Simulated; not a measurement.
# LuZn2P2 (P-3m1): the equilibrium volume, part 2 of 2

At what volume is LuZn2P2 (P-3m1) free of pressure?

DFT PBE, scalar-relativistic, plane waves, PAW.

### 4 Full relaxation

The input, input.yaml:

```yaml
crystal:
  lattice:
    - [4.0793025746, -2.9e-09, 0.0]
    - [-2.0396512848, 3.5327796608, 0.0]
    - [0.0, 0.0, 6.3079773452]
  atoms:
    - { symbol: Lu, position: [0.0, 0.0, 0.0] }
    - { symbol: P, position: [0.6666666667, 0.3333333333, 0.7460589096] }
    - { symbol: P, position: [0.3333333333, 0.6666666667, 0.2539410904] }
    - { symbol: Zn, position: [0.6666666667, 0.3333333333, 0.3490157429] }
    - { symbol: Zn, position: [0.3333333333, 0.6666666667, 0.6509842571] }
basis:
  ecutwfc: 420
kpoints:
  mp_grid: { grid: [9, 9, 6] }
hamiltonian:
  xc: pbe
scf:
  occupations: { method: gaussian, width: 0.05 }
output:
  forces: true
  stress: true
  eigenvalues: true
relax:
  adjacent_minimum: "off"
  f_tol: 0.01
  max_steps: 50
  cell: { stress_tol: 0.1 }
```

The run is started by

```
> dft run input.yaml --threads 8 --pin off --max-ram 14336MiB --backend cpu --events-out ev --progress --plain --runs-dir out
```

Output:

```text
Warning: RAYON_NUM_THREADS=8 ignored (pool sized by the plan → 8); use --threads N
Engine: dft, aarch64-unknown-linux-gnu
Pseudopotentials: kind: paw
Pseudopotential: Lu, paw, valence charge 25, recommended cutoff 420 eV (normal), Lu.paw
Pseudopotential: P, paw, valence charge 5, recommended cutoff 420 eV (normal), P.paw
Pseudopotential: Zn, paw, valence charge 12, recommended cutoff 420 eV (normal), Zn.paw
Functional definition: PBE
  parameter kappa = 0.804
  parameter beta = 0.06672455060314922
  exchange = pbe_x(kappa = kappa, mu = beta*pi^2/3)
  correlation = pbe_c(beta = beta)
Crystal: 5 atoms, lattice volume = 90.906 Å³
Basis set: ecut = 420 eV, 1785 PW (Γ), exchange–correlation on 60×60×90 points (8 copies of the dense FFT grid, shifted against one another)
Bands: 36, of which v1, the nominal top of the filled ones, is band 30 counted from 1 (29 counted from 0)
Symmetry: 12 space group operations
Space group: P-3m1 (ITA 164), of the structure as read, at distance tolerance 4.5e-5 Å
k-points: 62 of 486
Non-local potential: Lu, projectors of the file, l = 0: 3, l = 1: 2, l = 2: 2, l = 3: 3
Non-local potential: P, projectors of the file, l = 0: 2, l = 1: 2, l = 2: 2
Non-local potential: Zn, projectors of the file, l = 0: 2, l = 1: 2, l = 2: 3, l = 3: 1
PAW form: soft (Blöchl's): semilocal exchange-correlation on the pseudo side does not see the compensation charge
PAW one-centre angular grid: Lu, 590 points (default); XC on 64 Gauss nodes
PAW one-centre angular grid: P, 110 points (default); XC on 64 Gauss nodes
PAW one-centre angular grid: Zn, 590 points (default); XC on 64 Gauss nodes
Initial density: superposition of atomic densities (neutral atoms: chi_scale 0, normalization atom), corrected by the library's trained network
Initial wavefunctions: pseudopotential atomic-orbital guess
Functional: x = pbe(κ = 0.804, μ = 0.2195149727645171), c = pbe(β = 0.06672455060314922)
SCF iter   1: F=—  HF=-22884.918261 eV  |F-HF|=—  |Δ(HF+E_count)|=         —  Δρ=2.54e-3  dr2=1.88e-2  ethr=1.77e-3  ⟨swp⟩=7.7  Hψ=11698  notcnv=0
preconditioner: auto → LDOS  [insulator: Δε(μ)=0.101 eV  Ē_g=11.204 eV  σ=0.050 eV  W_gap=0.76  n_scr=22 (ndim 8)  ℏωp=29.4 eV  f_vac=0.016  D(μ)=0.67/eV (n_scr^D=2)  ε∞_Penn≈7.9  β→1.0]
SCF iter   2: F=—  HF=-22884.922788 eV  |F-HF|=—  |Δ(HF+E_count)|=   4.53e-3  Δρ=2.63e-3  dr2=3.60e-2  ethr=3.19e-5  ⟨swp⟩=3.5  Hψ=5483  notcnv=0  defer=103
SCF iter   3: F=—  HF=-22884.915746 eV  |F-HF|=—  |Δ(HF+E_count)|=   7.04e-3  Δρ=6.76e-4  dr2=1.26e-3  ethr=3.19e-5  ⟨swp⟩=2.7  Hψ=3955  notcnv=0  defer=103
SCF iter   4: F=—  HF=-22884.915358 eV  |F-HF|=—  |Δ(HF+E_count)|=   3.88e-4  Δρ=1.84e-4  dr2=2.52e-5  ethr=2.13e-6  ⟨swp⟩=2.0  Hψ=4523  notcnv=0  defer=98
SCF iter   5: F=—  HF=-22884.915341 eV  |F-HF|=—  |Δ(HF+E_count)|=   1.75e-5  Δρ=8.31e-5  dr2=6.25e-6  ethr=4.27e-8  ⟨swp⟩=3.0  Hψ=5079  notcnv=0  defer=98
SCF iter   6: F=—  HF=-22884.915337 eV  |F-HF|=—  |Δ(HF+E_count)|=   4.22e-6  Δρ=2.40e-5  dr2=4.30e-7  ethr=1.06e-8  ⟨swp⟩=2.6  Hψ=4452  notcnv=0  defer=98
SCF iter   7: F=-22884.915336 eV  HF=-22884.915337 eV  |F-HF|=8.24e-8  |Δ(HF+E_count)|=   2.19e-7  Δρ=5.74e-6  dr2=2.45e-8  ethr=1.69e-10  ⟨swp⟩=12.7  Hψ=14444  notcnv=0
SCF 1 converged in 7 iterations: F = -22884.915336 eV  dr2 = 2.45e-8
relax step   1: F+E_penalty+E_count = -22884.91533646 eV  Δ(F+E_penalty+E_count) = +0.000e0 eV  max|allowed force component| = 6.025e-2 eV/Å  Δτ_max = 0.0000 Å  P = -0.041 GPa  Ω = 90.906 Å³  (7 SCF iters, dr2 threshold 1.00e-7 eV, accepted)
Crystal: 5 atoms, lattice volume = 90.828 Å³
Initial density: handed on by an earlier stage of this run
Initial wavefunctions: those handed on with the density
iter 1 solved again at ethr=1.84e-7 eV; its pass at ethr=3.10e-3 eV (dr2=1.08e-4 eV) is discarded
SCF iter   1: F=—  HF=-22884.916745 eV  |F-HF|=—  |Δ(HF+E_count)|=         —  Δρ=3.34e-4  dr2=1.11e-4  ethr=1.84e-7  ⟨swp⟩=3.4  Hψ=13532  notcnv=0
preconditioner: auto → LDOS  [metal: Δε(μ)=0.054 eV  Ē_g=11.201 eV  σ=0.050 eV  W_gap=0.46  n_scr=22 (ndim 8)  ℏωp=29.4 eV  f_vac=0.016  D(μ)=0.57/eV (n_scr^D=2)  β→1.0]
SCF iter   2: F=—  HF=-22884.916767 eV  |F-HF|=—  |Δ(HF+E_count)|=   2.12e-5  Δρ=2.54e-4  dr2=1.85e-4  ethr=1.84e-7  ⟨swp⟩=2.0  Hψ=3822  notcnv=0
SCF iter   3: F=—  HF=-22884.916726 eV  |F-HF|=—  |Δ(HF+E_count)|=   4.11e-5  Δρ=9.81e-5  dr2=2.82e-5  ethr=1.84e-7  ⟨swp⟩=2.0  Hψ=3999  notcnv=0
SCF iter   4: F=—  HF=-22884.916719 eV  |F-HF|=—  |Δ(HF+E_count)|=   6.97e-6  Δρ=1.64e-5  dr2=9.77e-7  ethr=4.79e-8  ⟨swp⟩=2.0  Hψ=3966  notcnv=0
SCF iter   5: F=-22884.916718 eV  HF=-22884.916718 eV  |F-HF|=2.61e-7  |Δ(HF+E_count)|=   1.96e-7  Δρ=1.64e-5  dr2=1.59e-7  ethr=8.47e-10  ⟨swp⟩=8.6  Hψ=13719  notcnv=0
SCF 2 converged in 5 iterations: F = -22884.916718 eV  dr2 = 1.59e-7
relax step   2: F+E_penalty+E_count = -22884.91671824 eV  Δ(F+E_penalty+E_count) = -1.382e-3 eV  max|allowed force component| = 3.435e-2 eV/Å  Δτ_max = 0.0034 Å  P = +0.055 GPa  Ω = 90.828 Å³  energy of the carried Pulay correction = +3.674e-5 eV  (5 SCF iters, dr2 threshold 5.00e-7 eV, accepted)
Crystal: 5 atoms, lattice volume = 91.052 Å³
iter 1 solved again at ethr=1.22e-6 eV; its pass at ethr=3.10e-3 eV (dr2=7.23e-4 eV) is discarded
SCF iter   1: F=—  HF=-22884.916981 eV  |F-HF|=—  |Δ(HF+E_count)|=         —  Δρ=4.12e-4  dr2=7.12e-4  ethr=1.22e-6  ⟨swp⟩=3.6  Hψ=12799  notcnv=0
preconditioner: auto → LDOS  [insulator: Δε(μ)=0.072 eV  Ē_g=11.202 eV  σ=0.050 eV  W_gap=0.55  n_scr=22 (ndim 8)  ℏωp=29.4 eV  f_vac=0.016  D(μ)=0.60/eV (n_scr^D=2)  ε∞_Penn≈7.9  β→1.0]
SCF iter   2: F=—  HF=-22884.917251 eV  |F-HF|=—  |Δ(HF+E_count)|=   2.70e-4  Δρ=6.38e-4  dr2=2.01e-3  ethr=1.21e-6  ⟨swp⟩=2.0  Hψ=3725  notcnv=0  recentre
SCF iter   3: F=—  HF=-22884.916841 eV  |F-HF|=—  |Δ(HF+E_count)|=   4.09e-4  Δρ=1.24e-4  dr2=3.73e-5  ethr=1.21e-6  ⟨swp⟩=2.0  Hψ=3812  notcnv=0
SCF iter   4: F=—  HF=-22884.916829 eV  |F-HF|=—  |Δ(HF+E_count)|=   1.28e-5  Δρ=6.93e-5  dr2=2.00e-6  ethr=6.32e-8  ⟨swp⟩=2.1  Hψ=4044  notcnv=0
SCF iter   5: F=—  HF=-22884.916828 eV  |F-HF|=—  |Δ(HF+E_count)|=   7.58e-7  Δρ=2.41e-5  dr2=1.54e-7  ethr=3.39e-9  ⟨swp⟩=2.5  Hψ=4119  notcnv=0
SCF iter   6: F=-22884.916828 eV  HF=-22884.916828 eV  |F-HF|=2.02e-8  |Δ(HF+E_count)|=   1.90e-8  Δρ=1.33e-5  dr2=5.21e-8  ethr=1.93e-10  ⟨swp⟩=8.5  Hψ=13414  notcnv=0
SCF 3 converged in 6 iterations: F = -22884.916828 eV  dr2 = 5.21e-8
relax step   3: F+E_penalty+E_count = -22884.91682784 eV  Δ(F+E_penalty+E_count) = -1.096e-4 eV  max|allowed force component| = 4.392e-2 eV/Å  Δτ_max = 0.0062 Å  P = -0.120 GPa  Ω = 91.052 Å³  energy of the carried Pulay correction = -6.855e-5 eV  (6 SCF iters, dr2 threshold 1.14e-7 eV, accepted)
Crystal: 5 atoms, lattice volume = 90.953 Å³
iter 1 solved again at ethr=2.38e-7 eV; its pass at ethr=3.10e-3 eV (dr2=1.41e-4 eV) is discarded
SCF iter   1: F=—  HF=-22884.917158 eV  |F-HF|=—  |Δ(HF+E_count)|=         —  Δρ=1.87e-4  dr2=1.38e-4  ethr=2.38e-7  ⟨swp⟩=3.1  Hψ=11693  notcnv=0
preconditioner: auto → LDOS  [insulator: Δε(μ)=0.071 eV  Ē_g=11.197 eV  σ=0.050 eV  W_gap=0.54  n_scr=22 (ndim 8)  ℏωp=29.4 eV  f_vac=0.016  D(μ)=0.59/eV (n_scr^D=2)  ε∞_Penn≈7.9  β→1.0]
SCF iter   2: F=—  HF=-22884.917204 eV  |F-HF|=—  |Δ(HF+E_count)|=   4.66e-5  Δρ=2.45e-4  dr2=3.53e-4  ethr=2.33e-7  ⟨swp⟩=2.0  Hψ=3724  notcnv=0  recentre
SCF iter   3: F=—  HF=-22884.917133 eV  |F-HF|=—  |Δ(HF+E_count)|=   7.11e-5  Δρ=5.59e-5  dr2=9.19e-6  ethr=2.33e-7  ⟨swp⟩=2.0  Hψ=3719  notcnv=0
SCF iter   4: F=—  HF=-22884.917130 eV  |F-HF|=—  |Δ(HF+E_count)|=   3.65e-6  Δρ=2.38e-5  dr2=2.51e-7  ethr=1.56e-8  ⟨swp⟩=2.3  Hψ=4041  notcnv=0
SCF iter   5: F=-22884.917130 eV  HF=-22884.917130 eV  |F-HF|=1.38e-8  |Δ(HF+E_count)|=   6.73e-8  Δρ=8.59e-6  dr2=2.57e-8  ethr=2.04e-10  ⟨swp⟩=9.0  Hψ=13977  notcnv=0
SCF 4 converged in 5 iterations: F = -22884.917130 eV  dr2 = 2.57e-8
relax step   4: F+E_penalty+E_count = -22884.91712952 eV  Δ(F+E_penalty+E_count) = -3.017e-4 eV  max|allowed force component| = 3.323e-3 eV/Å  Δτ_max = 0.0050 Å  P = -0.038 GPa  Ω = 90.953 Å³  energy of the carried Pulay correction = -2.186e-5 eV  (5 SCF iters, dr2 threshold 1.21e-7 eV, accepted)
Initial wavefunctions: pseudopotential atomic-orbital guess (no wavefunctions were taken with the density)
iter 1 solved again at ethr=7.55e-8 eV; its pass at ethr=3.10e-3 eV (dr2=4.46e-5 eV) is discarded
SCF iter   1: F=—  HF=-22884.917097 eV  |F-HF|=—  |Δ(HF+E_count)|=         —  Δρ=8.24e-5  dr2=1.57e-7  ethr=7.55e-8  ⟨swp⟩=5.0  Hψ=20370  notcnv=0
preconditioner: auto → LDOS  [insulator: Δε(μ)=0.073 eV  Ē_g=11.198 eV  σ=0.050 eV  W_gap=0.55  n_scr=22 (ndim 8)  ℏωp=29.4 eV  f_vac=0.016  D(μ)=0.60/eV (n_scr^D=2)  ε∞_Penn≈7.9  β→1.0]
SCF iter   2: F=—  HF=-22884.917151 eV  |F-HF|=—  |Δ(HF+E_count)|=   5.46e-5  Δρ=6.62e-6  dr2=3.05e-8  ethr=2.66e-10  ⟨swp⟩=3.1  Hψ=5443  notcnv=0
SCF iter   3: F=—  HF=-22884.917151 eV  |F-HF|=—  |Δ(HF+E_count)|=   1.05e-8  Δρ=1.01e-5  dr2=5.76e-8  ethr=5.17e-11  ⟨swp⟩=3.4  Hψ=5383  notcnv=0
SCF iter   4: F=—  HF=-22884.917151 eV  |F-HF|=—  |Δ(HF+E_count)|=   2.45e-8  Δρ=4.53e-7  dr2=3.48e-10  ethr=5.17e-11  ⟨swp⟩=2.0  Hψ=4048  notcnv=0
SCF iter   5: F=-22884.917151 eV  HF=-22884.917151 eV  |F-HF|=0.00e0  |Δ(HF+E_count)|=  8.73e-11  Δρ=2.45e-7  dr2=3.35e-11  ethr=1.00e-12  ⟨swp⟩=7.6  Hψ=12996  notcnv=0
SCF 5 converged in 5 iterations: F = -22884.917151 eV  dr2 = 3.35e-11
relax step   5: F+E_penalty+E_count = -22884.91715125 eV  Δ(F+E_penalty+E_count) = -2.174e-5 eV  max|allowed force component| = 3.257e-3 eV/Å  Δτ_max = 0.0000 Å  P = -0.037 GPa  Ω = 90.953 Å³  stress off target by 3.93e-2 GPa  SCF on the basis re-selected at this cell (its energy is not comparable with the rows above)  (5 SCF iters)
basis re-selected at this cell: Δ(F+E_penalty+E_count) = -2.174e-5 eV, ΔP = +0.000 GPa vs the last step (what re-selecting the basis moved, of the pressure what is left beyond the Pulay correction that the steps carried, after the strain that the cell walked since its last selection, with what the two solves' SCF thresholds leave and, on support functions, any second-order correction that the steps lacked; it is no measure of the basis error at this ecutwfc). This SCF's stress stands 3.93e-2 GPa from its target on what of the cell is left free (relax.cell.stress_tol is 1.00e-1 GPa) and its largest allowed force component is 3.26e-3 eV/Å (relax.f_tol is 1.00e-2 eV/Å): within both
SCF converged after 5 iterations
Free energy (F): -22884.917151 eV
Harris-Foulkes:  -22884.917151 eV  (|F-HF|=0.00e0)
Internal energy: -22884.916405 eV  (E = F + TS)
E sigma→0 (E₀):  -22884.916778 eV
Entropy (-TS):   -0.000746 eV (-0.149 meV/atom)
Fermi energy:    12.040012 eV
--- Per-component energies (eV) ---
  E_band       = 86.564929
  E_kinetic    = 823.415505
  E_local      = -10865.269910  (includes V_loc(G=0)·N_el)
  E_nonlocal   = 1866.946011
  E_hartree    = 4598.647895
  E_xc         = -618.525142
  E_vxc        = -487.753221  (∫ρ·V_xc dr)
  E_paw        = -12163.954177  (= ΣΔE_a)
  E_vpaw       = -448.068827  (= ΣTr[D̂ρ^β])
  E_aug_tail   = -0.000673  (compensation charges beyond the density's cutoff)
  E_ewald      = -6526.175914
  E_smearing   = -0.000746  (= −TS)
  E_closure    = 0.000000  (closes the sum)
  Σ components = -22884.917151   (vs F -22884.917151, Δ=0.00e0)
--- Forces (eV/Å), atoms counted from 1 ---
  atom   1  Lu     0.00000000     0.00000000     0.00000000
  atom   2  P     -0.00000000    -0.00000000    -0.00325670
  atom   3  P     -0.00000000     0.00000000     0.00325670
  atom   4  Zn     0.00000000     0.00000000     0.00230052
  atom   5  Zn    -0.00000000    -0.00000000    -0.00230052
  max |Σ_I F_I| component: 9.25e-18 eV/Å
--- Stress (GPa, compression-positive) ---
       -0.039259      -0.000000       0.000000
       -0.000000      -0.039259       0.000000
        0.000000       0.000000      -0.033766
  P = ⅓ Tr σ = -0.0374 GPa (-0.374 kbar)
--- Band table (eV; the first three rows and the last of 62) ---
  k-point 0: bands = ["-45.0244", "-15.7335", "-15.7021", "-15.7021", "-1.1890", "0.4895", "3.6124", "3.6124", "3.6558", "3.6558", "3.9192", "3.9192", "4.0164", "4.1126", "4.1571", "4.1571", "5.1739", "6.1684", "6.1772", "6.1772", "6.2100", "6.2100", "6.2119", "6.2249", "8.8072", "8.8072", "10.8096", "10.8096", "11.1853", "11.3579", "12.5200", "12.6833", "12.6833", "13.0794", "14.2121", "14.2121"]
  k-point 1: bands = ["-45.0244", "-15.7335", "-15.7021", "-15.7021", "-1.1038", "0.3432", "3.6038", "3.6038", "3.6614", "3.6614", "3.8572", "3.9256", "3.9256", "4.0708", "4.1527", "4.1527", "5.6034", "6.1758", "6.1758", "6.1821", "6.2098", "6.2098", "6.2249", "6.2463", "8.8871", "8.8871", "10.4898", "10.6006", "10.6006", "11.3757", "12.6379", "12.7128", "12.7128", "13.7050", "14.2670", "14.2670"]
  k-point 2: bands = ["-45.0244", "-15.7337", "-15.7021", "-15.7021", "-0.8616", "-0.0169", "3.5897", "3.5897", "3.6526", "3.6703", "3.6703", "3.9381", "3.9381", "4.0612", "4.1433", "4.1433", "6.0203", "6.1731", "6.1731", "6.1919", "6.2095", "6.2095", "6.2249", "6.7570", "9.1014", "9.1014", "9.3731", "10.1824", "10.1824", "11.4195", "12.6532", "12.6532", "12.6720", "14.7304", "14.7304", "14.8428"]
  k-point 61: bands = ["-45.0224", "-15.7601", "-15.7601", "-15.7146", "0.5290", "0.5290", "3.7515", "3.7515", "3.8149", "3.8267", "3.8378", "3.9220", "3.9220", "4.0247", "4.3048", "4.3048", "5.4364", "5.4364", "6.1807", "6.1959", "6.1964", "6.1964", "6.2099", "6.2099", "6.2136", "6.8616", "7.3423", "9.1788", "9.1788", "13.0012", "13.0012", "13.9458", "15.0630", "15.0630", "16.0586", "16.4898"]
--- Relaxed structure (4 steps of the walk, 4 accepted, 1 SCFs on fresh bases) ---
  F+E_penalty+E_count = -22884.91715125 eV   max|allowed force component| = 3.257e-3 eV/Å   (the final SCF, on the basis selected at the relaxed cell)
  cell:  # Å, volume = 90.9525 Å³
    - [4.092903875328815, -2.9030224849146072e-9, -4.2157252089637363e-19]
    - [-2.046451935150316, 3.5445587327340426, 8.43145041792747e-19]
    - [-6.518932732412694e-19, 1.1291122722157577e-18, 6.269329950018845]
  atoms:
    - { symbol: Lu, position: [-2.440812618960389e-35, 4.088699540528932e-35, -1.3750235464120933e-20] }
    - { symbol: P, position: [0.6666666666666666, 0.33333333333333326, 0.7455347028697699] }
    - { symbol: P, position: [0.33333333333333337, 0.6666666666666666, 0.2544652971302302] }
    - { symbol: Zn, position: [0.6666666666666666, 0.33333333333333326, 0.3490801018553002] }
    - { symbol: Zn, position: [0.33333333333333337, 0.6666666666666666, 0.6509198981446997] }
```

It took 11 s on 8 threads of Arm Neoverse V1, shared host; peak memory 0.64 GiB.

How the relaxation went:

| step | energy from step 1 (meV/atom) | largest force component (eV/Å) | pressure (GPa) | volume (Å³/atom) |
| --- | --- | --- | --- | --- |
| 1 | 0.0 | 0.060 | -0.04 | 18.181 |
| 2 | -0.3 | 0.034 | 0.05 | 18.166 |
| 3 | -0.3 | 0.044 | -0.12 | 18.210 |
| 4 | -0.4 | 0.003 | -0.04 | 18.191 |
| 5 | -0.4 | 0.003 | -0.04 | 18.191 |

Step 1 is the start. Step 5 repeats the geometry before it on a plane-wave basis chosen anew for the final cell, which leaves the energy as it was. The run keeps the 12 symmetry operations that it found, so it can't reach a distortion that breaks them.

Read off: volume 18.191 Å³/atom, pressure -0.04 GPa, no gap.

### 5 The volume search in one table

```
step  level   mesh  relaxed  volume (Å³/atom)  pressure (GPa)
   2    PBE  6×6×4  nothing            19.182           -3.69
   3    PBE  6×6×4      all            18.181           -0.07
   4    PBE  9×9×6      all            18.191           -0.04
```

How the cell compares, before and after:

| cell as typed | before | after | change |
| --- | --- | --- | --- |
| a (Å) | 4.040 | 4.093 | +1.3 % |
| b (Å) | 4.040 | 4.093 | +1.3 % |
| c (Å) | 6.786 | 6.269 | -7.6 % |
| volume (Å³/atom) | 19.182 | 18.191 | -5.2 % |
| shortest distance (Å) | 2.426 | 2.436 | +0.4 % |
| space group | P-3m1 | P-3m1 | same |

### 6 Results

What follows sums up all 2 parts. Changes of volume or cell count from the first structure of part 1.

```
         quantity                                                                       value
           volume                                                              18.191 Å³/atom
         pressure                                                                   -0.04 GPa
conventional cell  a = 4.093 Å, b = 4.093 Å, c = 6.269 Å, α = 90.00°, β = 90.00°, γ = 120.00°
  gap on the mesh                                                                none (metal)
```

What this shows: Over the 3 runs shown the cell moved from 19.18 to 18.19 Å³/atom, a change of -5.2 %, where the pressure is zero within 0.04 GPa. Spin–orbit coupling is left out, though the cell holds Lu; it splits the 4f levels.
